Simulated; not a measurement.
**Chromium, hcp under r²SCAN: ground state and equation of state**

The plan for chromium in the hcp structure: relax it, solve it on a dense k-mesh, switch on spin-orbit coupling, then scale the cell to 7 volumes from 88 to 112 % of the relaxed one and try a fit of the equation of state. The k-meshes are 14×14×8 for the relaxation; 24×24×12 for the dense run; 15×15×7 for spin-orbit coupling; 16×16×8 for the volumes.

This is Cr in the hcp structure; at room conditions it is bcc.

Program: an electronic-structure code. Level of theory: DFT r2SCAN, plane waves (500 eV) with PAW, scalar-relativistic; PBE-made PAW files. These are calculated values, not measurements.

### Step 1. Starting point

The structure is hexagonal, space group P6_3/mmc (No. 194). The conventional cell has a = 2.569 Å, b = 2.569 Å, c = 4.196 Å, α = 90.00°, β = 90.00°, γ = 120.00°. Cr (site symmetry -6m2) is surrounded by 12 Cr at 2.57 Å.

Coordinates:

```xyz
2
Lattice="2.5693 0.0000 0.0000 -1.2846 2.2250 0.0000 0.0000 0.0000 4.1956" Properties=species:S:1:pos:R:3 pbc="T T T"
Cr    0.0000    1.4834    1.0489
Cr    1.2846    0.7417    3.1467
```

### Step 2. Relaxation of the cell

Input file input.yaml:

```yaml
crystal:
  lattice:
    - [2.569259227, 0.0, 0.0]
    - [-1.2846296135, 2.2250437595, 0.0]
    - [0.0, 0.0, 4.1956003177]
  atoms:
    - { symbol: Cr, position: [0.3333333333, 0.6666666667, 0.25] }
    - { symbol: Cr, position: [0.6666666667, 0.3333333333, 0.75] }
hamiltonian:
  xc: r2scan
  pseudopotentials:
    kind: paw
    paw:
      Cr: "pseudopotentials/Cr.paw"
basis:
  ecutwfc: 500
  fft_grid_basis: typed
kpoints:
  mp_grid: { grid: [14, 14, 8], shift: [0, 0, 0] }
magnetization:
  spin_polarized: false
scf:
  occupations: { method: fermi_dirac, width: 0.1 }
relax:
  max_steps: 60
  f_tol: 0.01
  cell: {}
output:
  write_density: true
  write_potential: true
  elf: true
  volumetric_format: npy
```

The run is started by

```
$ dft run input.yaml --threads 1 --pin off --max-ram 3584MiB --backend cpu --events-out ev --progress --plain --runs-dir out
```

The program printed, shortened:

```text
[...]
Pseudopotentials: kind: paw
Pseudopotential: Cr, paw, valence charge 14, recommended cutoff 500 eV (meta_gga), <dir>
Functional definition: r2SCAN
[...]
Crystal: 2 atoms, lattice volume = 23.985 Å³
Basis set: ecut = 500 eV, 603 PW (Γ), exchange–correlation on 80×80×128 points (64 copies of the dense FFT grid, shifted against one another)
Bands: 18, of which v1, the nominal top of the filled ones, is band 14 counted from 1 (13 counted from 0)
Symmetry: 24 space group operations
Space group: P63/mmc (ITA 194), of the structure as read, at distance tolerance 2.9e-5 Å
k-points: 120 of 1568
[...]
SCF iter   1: F=—  HF=-6763.846178 eV  |F-HF|=—  |Δ(HF+E_count)|=         —  Δρ=5.05e-3  dr2=1.59e-3  dr2_τ=8.85e-3  ethr=1.77e-3  ⟨swp⟩=4.3  Hψ=17398  notcnv=0
[...]
relax step   1: F+E_penalty+E_count = -6763.84882700 eV  Δ(F+E_penalty+E_count) = +0.000e0 eV  max|allowed force component| = 7.864e-17 eV/Å  Δτ_max = 0.0000 Å  P = -6.812 GPa  Ω = 23.985 Å³  (6 SCF iters, dr2 threshold 1.00e-7 eV, accepted)
[...]
relax step   6: F+E_penalty+E_count = -6764.00473589 eV  Δ(F+E_penalty+E_count) = -3.410e-5 eV  max|allowed force component| = 0.000e0 eV/Å  Δτ_max = 0.0000 Å  P = +0.003 GPa  Ω = 23.377 Å³  energy of the carried Pulay correction = +3.077e-4 eV  (3 SCF iters, dr2 threshold 2.00e-7 eV, accepted)
[...]
relax step   7: F+E_penalty+E_count = -6764.00477539 eV  Δ(F+E_penalty+E_count) = -3.950e-5 eV  max|allowed force component| = 9.252e-18 eV/Å  Δτ_max = 0.0000 Å  P = -0.003 GPa  Ω = 23.377 Å³  stress off target by 3.20e-2 GPa  SCF on the basis re-selected at this cell (its energy is not [...]
SCF converged after 6 iterations
Free energy (F): -6764.004775 eV
[...]
E sigma→0 (E₀):  -6763.961887 eV
Entropy (-TS):   -0.085777 eV (-42.888 meV/atom)
Fermi energy:    18.968596 eV
[...]
--- Forces (eV/Å), atoms counted from 1 ---
  atom   1  Cr     0.00000000     0.00000000     0.00000000
  atom   2  Cr     0.00000000    -0.00000000     0.00000000
[...]
--- Stress (GPa, compression-positive) ---
       -0.020320      -0.000000       0.000000
        0.000000      -0.020320       0.000000
        0.000000       0.000000       0.032029
  P = ⅓ Tr σ = -0.0029 GPa (-0.029 kbar)
--- Band table (eV; the first three rows and the last of 120) ---
  k-point 0: bands = ["-55.5280", "-55.4034", "-25.9640", "-25.2478", "-25.0376", "-25.0376", "-24.9742", "-24.9742", "10.7385", "14.4581", "17.4196", "18.2730", "18.5743", "18.5743", "18.9071", "18.9071", "20.2936", "20.2936", "21.4095", "21.4095", "27.3736", "39.5047"]
[...]
--- Relaxed structure (6 steps of the walk, 6 accepted, 1 SCFs on fresh bases) ---
  F+E_penalty+E_count = -6764.00477539 eV   max|allowed force component| = 9.252e-18 eV/Å   (the final SCF, on the basis selected at the relaxed cell)
  cell:  # Å, volume = 23.3773 Å³
    - [2.459591759958576, -7.149192182132389e-36, 0.0]
    - [-1.229795879979288, 2.1300689470630036, 0.0]
    - [0.0, 0.0, 4.462087004225227]
  atoms:
    - { symbol: Cr, position: [0.33333333333333326, 0.6666666666666665, 0.24999999999999994] }
    - { symbol: Cr, position: [0.6666666666666666, 0.33333333333333326, 0.7499999999999999] }
```

It took 56 s on 1 thread of Intel Xeon Platinum 8259CL at 2.50GHz (Skylake/Cascade Lake), shared host; peak memory 0.62 GiB.

Step by step:

```tsv
step	energy change (meV/atom)	largest force (eV/Å)	pressure (GPa)	volume (Å³/atom)
1	0.00	0.0000	-6.81	11.993
2	-44.68	0.0000	-0.67	11.685
3	-74.51	0.0000	4.10	11.520
4	-77.69	0.0000	0.31	11.669
5	-77.94	0.0000	-0.15	11.697
6	-77.95	0.0000	0.00	11.689
7	-77.97	0.0000	0.00	11.689
```

Steps that repeat a cell are solved on a basis chosen anew, so their changes of energy are no gain of the relaxation.

Changes in the cell that was computed:

|  | before | after | change |
| --- | --- | --- | --- |
| a (Å) | 2.569 | 2.460 | -4.3 % |
| b (Å) | 2.569 | 2.460 | -4.3 % |
| c (Å) | 4.196 | 4.462 | +6.4 % |
| volume (Å³/atom) | 11.993 | 11.689 | -2.5 % |
| shortest distance (Å) | 2.569 | 2.460 | -4.3 % |
| space group (spins left aside) | P6_3/mmc | P6_3/mmc | same |

### Step 3. Single point on a dense mesh

input.yaml: that of step 2 with these lines changed.

```diff
@@ -2,5 +2,5 @@
   lattice:
-    - [2.569259227, 0.0, 0.0]
-    - [-1.2846296135, 2.2250437595, 0.0]
-    - [0.0, 0.0, 4.1956003177]
+    - [2.45959176, 0.0, 0.0]
+    - [-1.22979588, 2.1300689471, 0.0]
+    - [0.0, 0.0, 4.4620870042]
   atoms:
@@ -18,3 +18,3 @@
 kpoints:
-  mp_grid: { grid: [14, 14, 8], shift: [0, 0, 0] }
+  mp_grid: { grid: [24, 24, 12], shift: [0, 0, 0] }
 magnetization:
@@ -23,6 +23,2 @@
   occupations: { method: fermi_dirac, width: 0.1 }
-relax:
-  max_steps: 60
-  f_tol: 0.01
-  cell: {}
 output:
```

The run is started by

```
$ dft run input.yaml --threads 1 --pin off --max-ram 3584MiB --backend cpu --events-out ev --progress --plain --runs-dir out
```

The program printed, shortened:

```text
[...]
[... 3 set-up lines as earlier in the session ...]
[...]
Crystal: 2 atoms, lattice volume = 23.377 Å³
Basis set: ecut = 500 eV, 599 PW (Γ), exchange–correlation on 72×72×144 points (64 copies of the dense FFT grid, shifted against one another)
Bands: 18, of which v1, the nominal top of the filled ones, is band 14 counted from 1 (13 counted from 0)
[... 2 set-up lines as earlier in the session ...]
k-points: 427 of 6912
[...]
SCF iter   1: F=—  HF=-6764.003556 eV  |F-HF|=—  |Δ(HF+E_count)|=         —  Δρ=1.20e-2  dr2=1.81e-2  dr2_τ=1.75e-2  ethr=1.77e-3  ⟨swp⟩=3.9  Hψ=27734  notcnv=0
[...]
SCF iter   6: F=-6764.005434 eV  HF=-6764.005434 eV  |F-HF|=4.31e-9  |Δ(HF+E_count)|=   2.62e-7  Δρ=1.27e-5  dr2=1.81e-8  dr2_τ=1.18e-9  ethr=3.57e-10  ⟨swp⟩=2.9  Hψ=20568  notcnv=0
[...]
SCF converged after 6 iterations
Free energy (F): -6764.005434 eV
[...]
E sigma→0 (E₀):  -6763.963114 eV
Entropy (-TS):   -0.084640 eV (-42.320 meV/atom)
Fermi energy:    18.967991 eV
[...]
--- Band table (eV; the first three rows and the last of 427) ---
  k-point 0: bands = ["-55.5286", "-55.4040", "-25.9649", "-25.2487", "-25.0380", "-25.0380", "-24.9746", "-24.9746", "10.7385", "14.4576", "17.4185", "18.2727", "18.5740", "18.5740", "18.9068", "18.9068", "20.2934", "20.2934"]
[...]
```

It took 32 s on 1 thread of Intel Xeon Platinum 8259CL at 2.50GHz (Skylake/Cascade Lake), shared host; peak memory 0.68 GiB.

Density in a lattice plane of the grid's cell (edges 2.46 and 4.46 Å, at 0.333 of the third edge), which holds Cr.

Values in e/Å³, 12 rows by 6 columns:
```
 0.32  0.28  0.33  0.82  1.62  0.79
 0.63  0.35  0.72  4.92 10.58  4.77
 1.01  0.40  1.22  9.50 20.22  9.23
 0.63  0.35  0.72  4.90 10.54  4.75
 0.33  0.29  0.34  0.92  1.83  0.89
 0.28  0.27  0.28  0.33  0.38  0.33
 0.33  0.38  0.34  0.31  0.32  0.31
 0.63  1.11  0.72  0.39  0.34  0.37
 1.01  2.09  1.21  0.46  0.37  0.43
 0.63  1.11  0.72  0.39  0.35  0.37
 0.32  0.36  0.33  0.31  0.32  0.31
 0.28  0.27  0.28  0.32  0.37  0.32
```
Columns run along the first of these edges and rows up along the second, over one cell in 6 and 12 even steps from the bottom left corner. Atoms in the plane (fractional): Cr at (0.67, 0.75).

ELF in the same plane.

Values, 12 rows by 6 columns:
```
0.17 0.40 0.18 0.22 0.44 0.21
0.17 0.30 0.19 0.63 0.85 0.63
0.28 0.27 0.30 0.81 0.94 0.82
0.17 0.30 0.19 0.62 0.85 0.63
0.18 0.40 0.19 0.23 0.44 0.22
0.32 0.34 0.32 0.29 0.30 0.29
0.18 0.13 0.19 0.41 0.54 0.42
0.17 0.25 0.19 0.30 0.48 0.29
0.28 0.43 0.30 0.27 0.42 0.25
0.17 0.25 0.19 0.30 0.48 0.29
0.17 0.12 0.18 0.41 0.55 0.42
0.34 0.35 0.34 0.29 0.28 0.29
```
Columns run along the first of these edges and rows up along the second, over one cell in 6 and 12 even steps from the bottom left corner. Atoms in the plane (fractional): Cr at (0.67, 0.75).

Both are smooth fields of the valence electrons: close to the nuclei they are not physical.

The highest ELF values outside the cores: 0.56 between the atoms, 1.5 Å from Cr.

### Step 4. A two-component run at the same geometry

input.yaml: that of step 3 with these lines changed.

```diff
@@ -11,3 +11,3 @@
   pseudopotentials:
-    kind: paw
+    kind: paw_fr
     paw:
@@ -18,11 +18,7 @@
 kpoints:
-  mp_grid: { grid: [24, 24, 12], shift: [0, 0, 0] }
+  mp_grid: { grid: [15, 15, 7], shift: [0, 0, 0] }
 magnetization:
-  spin_polarized: false
+  noncollinear: true
+  spin_orbit: true
 scf:
   occupations: { method: fermi_dirac, width: 0.1 }
-output:
-  write_density: true
-  write_potential: true
-  elf: true
-  volumetric_format: npy
```

The run is started by

```
$ dft run input.yaml --threads 1 --pin off --max-ram 3584MiB --backend cpu --events-out ev --progress --plain --runs-dir out
```

The program printed, shortened:

```text
[...]
Pseudopotentials: kind: paw_fr
Pseudopotential: Cr, paw_fr, valence charge 14, recommended cutoff 500 eV (meta_gga), <dir>
[... 1 set-up line as earlier in the session ...]
[...]
non-collinear run that drives no moment, with spin-orbit: no starting moment large enough to seed its density (crystal.atoms[].spin), no starting occupations that ask for one, no magnetisation constraint and no magnetic field, so the semilocal B_xc is pinned to zero
Crystal: 2 atoms, lattice volume = 23.377 Å³
Basis set: ecut = 500 eV, 599 PW (Γ), exchange–correlation on 72×72×144 points (64 copies of the dense FFT grid, shifted against one another)
Bands: 36, of which v1, the nominal top of the filled ones, is band 28 counted from 1 (27 counted from 0)
Symmetry: 24 space group operations + 24 with time reversal
Magnetic group: BNS 194.264 (UNI 1494), of the structure as read, at distance tolerance 2.9e-5 Å
k-points: 108 of 1575
Projection manifold: j_resolved (fully-relativistic pseudo-atomic orbitals)
[...]
SCF iter   1: F=—  HF=-6764.689316 eV  |F-HF|=—  |Δ(HF+E_count)|=         —  Δρ=2.38e-1  dr2=1.07e1  dr2_τ=3.82e-2  dr2_m=0.00e0 (ungated)  ethr=3.10e-3  |M|=0.00e0 ∫|m|=0.00e0 μB  |m|>n=0.0e0 m-floor=0.0e0 τ_xc=0.0e0  β_m=0.30  ⟨swp⟩=6.0  Hψ=8739  notcnv=0
[...]
SCF iter   8: F=-6762.004094 eV  HF=-6762.004094 eV  |F-HF|=3.59e-8  |Δ(HF+E_count)|=   4.11e-7  Δρ=1.73e-5  dr2=4.13e-8  dr2_τ=2.04e-10  dr2_m=0.00e0 (ungated)  ethr=3.57e-10  |M|=0.00e0 ∫|m|=0.00e0 μB  |m|>n=0.0e0 m-floor=0.0e0 τ_xc=0.0e0  ⟨swp⟩=1.3  Hψ=5008  notcnv=0
[...]
SCF converged after 8 iterations
Magnetization: |M| = 0.0000 μB,  M = (+0.0000, +0.0000, +0.0000) μB
Absolute magnetization: 0.0000 μB (∫|m|)
  site 0: m = (+0.0000, +0.0000, +0.0000) μB, |m| = 0.0000 μB  (R = 1.01 Å)
  site 1: m = (+0.0000, +0.0000, +0.0000) μB, |m| = 0.0000 μB  (R = 1.01 Å)
Free energy (F): -6762.004094 eV
[...]
E sigma→0 (E₀):  -6761.960462 eV
Entropy (-TS):   -0.087264 eV (-43.632 meV/atom)
Fermi energy:    18.975804 eV
[...]
```

It took 44 s on 1 thread of Intel Xeon Platinum 8259CL at 2.50GHz (Skylake/Cascade Lake), shared host; peak memory 0.65 GiB.

With and without spin-orbit coupling:

```tsv
	scalar-relativistic	with spin-orbit coupling
k-mesh	24×24×12	15×15×7
gap on the mesh	none (levels filled in part)	none (levels filled in part)
```

The meshes differ, so small differences between the columns need not come from spin-orbit coupling.

### Step 5. The cell scaled to 88 % of its volume

Input file input.yaml:

```yaml
crystal:
  lattice:
    - [2.3569873598, 0.0, 0.0]
    - [-1.1784936799, 2.04121093, 0.0]
    - [0.0, 0.0, 4.2759464552]
  atoms:
    - { symbol: Cr, position: [0.3333333333, 0.6666666667, 0.25] }
    - { symbol: Cr, position: [0.6666666667, 0.3333333333, 0.75] }
hamiltonian:
  xc: r2scan
  pseudopotentials:
    kind: paw
    paw:
      Cr: "pseudopotentials/Cr.paw"
basis:
  ecutwfc: 500
  fft_grid_basis: typed
kpoints:
  mp_grid: { grid: [16, 16, 8], shift: [0, 0, 0] }
magnetization:
  spin_polarized: false
scf:
  occupations: { method: fermi_dirac, width: 0.1 }
  lower_state_search: "off"
output:
  stress: true
  write_density: true
  write_potential: true
  elf: true
  volumetric_format: npy
```

The run is started by

```
$ dft run input.yaml --threads 1 --pin off --max-ram 3584MiB --backend cpu --events-out ev --progress --plain --runs-dir out
```

The program printed, shortened:

```text
[...]
[... 3 set-up lines as earlier in the session ...]
[...]
Crystal: 2 atoms, lattice volume = 20.572 Å³
Basis set: ecut = 500 eV, 513 PW (Γ), exchange–correlation on 72×72×128 points (64 copies of the dense FFT grid, shifted against one another)
Bands: 18, of which v1, the nominal top of the filled ones, is band 14 counted from 1 (13 counted from 0)
[... 1 set-up line as earlier in the session ...]
Space group: P63/mmc (ITA 194), of the structure as read, at distance tolerance 2.7e-5 Å
k-points: 150 of 2048
[...]
SCF iter   1: F=-6763.658961 eV  HF=-6763.666640 eV  |F-HF|=7.68e-3  |Δ(HF+E_count)|=         —  Δρ=1.18e-2  dr2=1.53e-2  dr2_τ=2.16e-2  ethr=1.77e-3  ⟨swp⟩=4.0  Hψ=10439  notcnv=0
[...]
SCF iter   6: F=-6763.673662 eV  HF=-6763.673662 eV  |F-HF|=3.09e-11  |Δ(HF+E_count)|=   1.06e-7  Δρ=8.05e-6  dr2=5.04e-9  dr2_τ=5.94e-10  ethr=3.57e-10  ⟨swp⟩=7.5  Hψ=15222  notcnv=0
[...]
SCF converged after 6 iterations
Free energy (F): -6763.673662 eV
[...]
E sigma→0 (E₀):  -6763.634385 eV
Entropy (-TS):   -0.078554 eV (-39.277 meV/atom)
Fermi energy:    21.980553 eV
[...]
--- Stress (GPa, compression-positive) ---
       43.743126      -0.000000       0.000000
        0.000000      43.743126       0.000000
        0.000000       0.000000      38.373809
  P = ⅓ Tr σ = 41.9534 GPa (419.534 kbar)
--- Band table (eV; the first three rows and the last of 150) ---
  k-point 0: bands = ["-52.5498", "-52.3399", "-23.1291", "-22.0391", "-21.7930", "-21.7930", "-21.7000", "-21.7000", "13.3540", "16.9994", "20.1506", "21.4590", "21.4590", "21.4953", "21.8642", "21.8642", "23.4916", "23.4916"]
[...]
```

Run time: 11 s. Hardware: 1 thread of Intel Xeon Platinum 8259CL at 2.50GHz (Skylake/Cascade Lake), shared host; peak memory 0.58 GiB.

### Step 6. The cell scaled to 92 % of its volume

input.yaml: that of step 5 with these lines changed.

```diff
@@ -2,5 +2,5 @@
   lattice:
-    - [2.3569873598, 0.0, 0.0]
-    - [-1.1784936799, 2.04121093, 0.0]
-    - [0.0, 0.0, 4.2759464552]
+    - [2.3921714628, 0.0, 0.0]
+    - [-1.1960857314, 2.071681257, 0.0]
+    - [0.0, 0.0, 4.3397759619]
   atoms:
```

The run is started by

```
$ dft run input.yaml --threads 1 --pin off --max-ram 3584MiB --backend cpu --events-out ev --progress --plain --runs-dir out
```

The program printed, shortened:

```text
[...]
[... 3 set-up lines as earlier in the session ...]
[...]
Crystal: 2 atoms, lattice volume = 21.507 Å³
Basis set: ecut = 500 eV, 561 PW (Γ), exchange–correlation on 72×72×128 points (64 copies of the dense FFT grid, shifted against one another)
Bands: 18, of which v1, the nominal top of the filled ones, is band 14 counted from 1 (13 counted from 0)
[... 1 set-up line as earlier in the session ...]
Space group: P63/mmc (ITA 194), of the structure as read, at distance tolerance 2.8e-5 Å
k-points: 150 of 2048
[...]
SCF iter   1: F=-6763.853124 eV  HF=-6763.863398 eV  |F-HF|=1.03e-2  |Δ(HF+E_count)|=         —  Δρ=1.17e-2  dr2=1.58e-2  dr2_τ=1.90e-2  ethr=1.77e-3  ⟨swp⟩=3.9  Hψ=10377  notcnv=0
[...]
SCF iter   6: F=-6763.867655 eV  HF=-6763.867655 eV  |F-HF|=2.19e-10  |Δ(HF+E_count)|=   1.62e-7  Δρ=9.60e-6  dr2=7.75e-9  dr2_τ=8.38e-10  ethr=3.57e-10  ⟨swp⟩=7.5  Hψ=15229  notcnv=0
[...]
SCF converged after 6 iterations
Free energy (F): -6763.867655 eV
[...]
E sigma→0 (E₀):  -6763.827113 eV
Entropy (-TS):   -0.081083 eV (-40.541 meV/atom)
Fermi energy:    20.890707 eV
[...]
--- Stress (GPa, compression-positive) ---
       26.159558       0.000000      -0.000000
        0.000000      26.159558       0.000000
       -0.000000       0.000000      22.954023
  P = ⅓ Tr σ = 25.0910 GPa (250.910 kbar)
--- Band table (eV; the first three rows and the last of 150) ---
  k-point 0: bands = ["-53.6182", "-53.4427", "-24.1423", "-23.1987", "-22.9661", "-22.9661", "-22.8847", "-22.8847", "12.3933", "16.0782", "19.1671", "20.3159", "20.4203", "20.4203", "20.7989", "20.7989", "22.3383", "22.3383"]
[...]
```

It took 15 s on 1 thread of Intel Xeon Platinum 8259CL at 2.50GHz (Skylake/Cascade Lake), shared host; peak memory 0.58 GiB.

### Step 7. The cell scaled to 96 % of its volume

input.yaml: that of step 6 with these lines changed.

```diff
@@ -2,5 +2,5 @@
   lattice:
-    - [2.3921714628, 0.0, 0.0]
-    - [-1.1960857314, 2.071681257, 0.0]
-    - [0.0, 0.0, 4.3397759619]
+    - [2.4263499585, 0.0, 0.0]
+    - [-1.2131749793, 2.1012807026, 0.0]
+    - [0.0, 0.0, 4.4017811386]
   atoms:
@@ -26,5 +26 @@
   stress: true
-  write_density: true
-  write_potential: true
-  elf: true
-  volumetric_format: npy
```

The run is started by

```
$ dft run input.yaml --threads 1 --pin off --max-ram 3584MiB --backend cpu --events-out ev --progress --plain --runs-dir out
```

The program printed, shortened:

```text
[...]
[... 3 set-up lines as earlier in the session ...]
[...]
Crystal: 2 atoms, lattice volume = 22.442 Å³
Basis set: ecut = 500 eV, 563 PW (Γ), exchange–correlation on 72×72×144 points (64 copies of the dense FFT grid, shifted against one another)
Bands: 18, of which v1, the nominal top of the filled ones, is band 14 counted from 1 (13 counted from 0)
[... 2 set-up lines as earlier in the session ...]
k-points: 150 of 2048
[...]
SCF iter   1: F=-6763.957592 eV  HF=-6763.970018 eV  |F-HF|=1.24e-2  |Δ(HF+E_count)|=         —  Δρ=1.18e-2  dr2=1.70e-2  dr2_τ=1.78e-2  ethr=1.77e-3  ⟨swp⟩=3.8  Hψ=10330  notcnv=0
[...]
SCF iter   6: F=-6763.972555 eV  HF=-6763.972555 eV  |F-HF|=2.85e-9  |Δ(HF+E_count)|=   2.07e-7  Δρ=1.13e-5  dr2=1.32e-8  dr2_τ=8.78e-10  ethr=3.57e-10  ⟨swp⟩=4.0  Hψ=8501  notcnv=0
[...]
SCF converged after 6 iterations
Free energy (F): -6763.972555 eV
[...]
E sigma→0 (E₀):  -6763.930817 eV
Entropy (-TS):   -0.083477 eV (-41.739 meV/atom)
Fermi energy:    19.888207 eV
[...]
--- Stress (GPa, compression-positive) ---
       11.779078       0.000000       0.000000
        0.000000      11.779078       0.000000
        0.000000       0.000000      10.395218
  P = ⅓ Tr σ = 11.3178 GPa (113.178 kbar)
```

Run time: 7.8 s. Hardware: 1 thread of Intel Xeon Platinum 8259CL at 2.50GHz (Skylake/Cascade Lake), shared host; peak memory 0.58 GiB.

### Step 8. The cell scaled to 100 % of its volume

input.yaml: that of step 7 with these lines changed.

```diff
@@ -2,5 +2,5 @@
   lattice:
-    - [2.4263499585, 0.0, 0.0]
-    - [-1.2131749793, 2.1012807026, 0.0]
-    - [0.0, 0.0, 4.4017811386]
+    - [2.45959176, 0.0, 0.0]
+    - [-1.22979588, 2.1300689471, 0.0]
+    - [0.0, 0.0, 4.4620870042]
   atoms:
```

The run is started by

```
$ dft run input.yaml --threads 1 --pin off --max-ram 3584MiB --backend cpu --events-out ev --progress --plain --runs-dir out
```

The program printed, shortened:

```text
[...]
[... 3 set-up lines as earlier in the session ...]
[...]
Crystal: 2 atoms, lattice volume = 23.377 Å³
Basis set: ecut = 500 eV, 599 PW (Γ), exchange–correlation on 72×72×144 points (64 copies of the dense FFT grid, shifted against one another)
Bands: 18, of which v1, the nominal top of the filled ones, is band 14 counted from 1 (13 counted from 0)
[... 2 set-up lines as earlier in the session ...]
k-points: 150 of 2048
[...]
SCF iter   1: F=-6763.989073 eV  HF=-6764.002849 eV  |F-HF|=1.38e-2  |Δ(HF+E_count)|=         —  Δρ=1.21e-2  dr2=1.86e-2  dr2_τ=1.76e-2  ethr=1.77e-3  ⟨swp⟩=3.9  Hψ=10337  notcnv=0
[...]
SCF iter   6: F=-6764.004669 eV  HF=-6764.004669 eV  |F-HF|=4.84e-9  |Δ(HF+E_count)|=   2.63e-7  Δρ=1.31e-5  dr2=1.93e-8  dr2_τ=1.23e-9  ethr=3.57e-10  ⟨swp⟩=4.0  Hψ=8592  notcnv=0
[...]
SCF converged after 6 iterations
Free energy (F): -6764.004669 eV
[...]
E sigma→0 (E₀):  -6763.961710 eV
Entropy (-TS):   -0.085919 eV (-42.959 meV/atom)
Fermi energy:    18.963371 eV
[...]
--- Stress (GPa, compression-positive) ---
        0.020438       0.000000       0.000000
        0.000000       0.020438       0.000000
        0.000000       0.000000       0.167023
  P = ⅓ Tr σ = 0.0693 GPa (0.693 kbar)
```

Wall time 10 s (1 thread of Intel Xeon Platinum 8259CL at 2.50GHz (Skylake/Cascade Lake), shared host); peak memory 0.58 GiB.

(Part 1 of 2 ends here.)
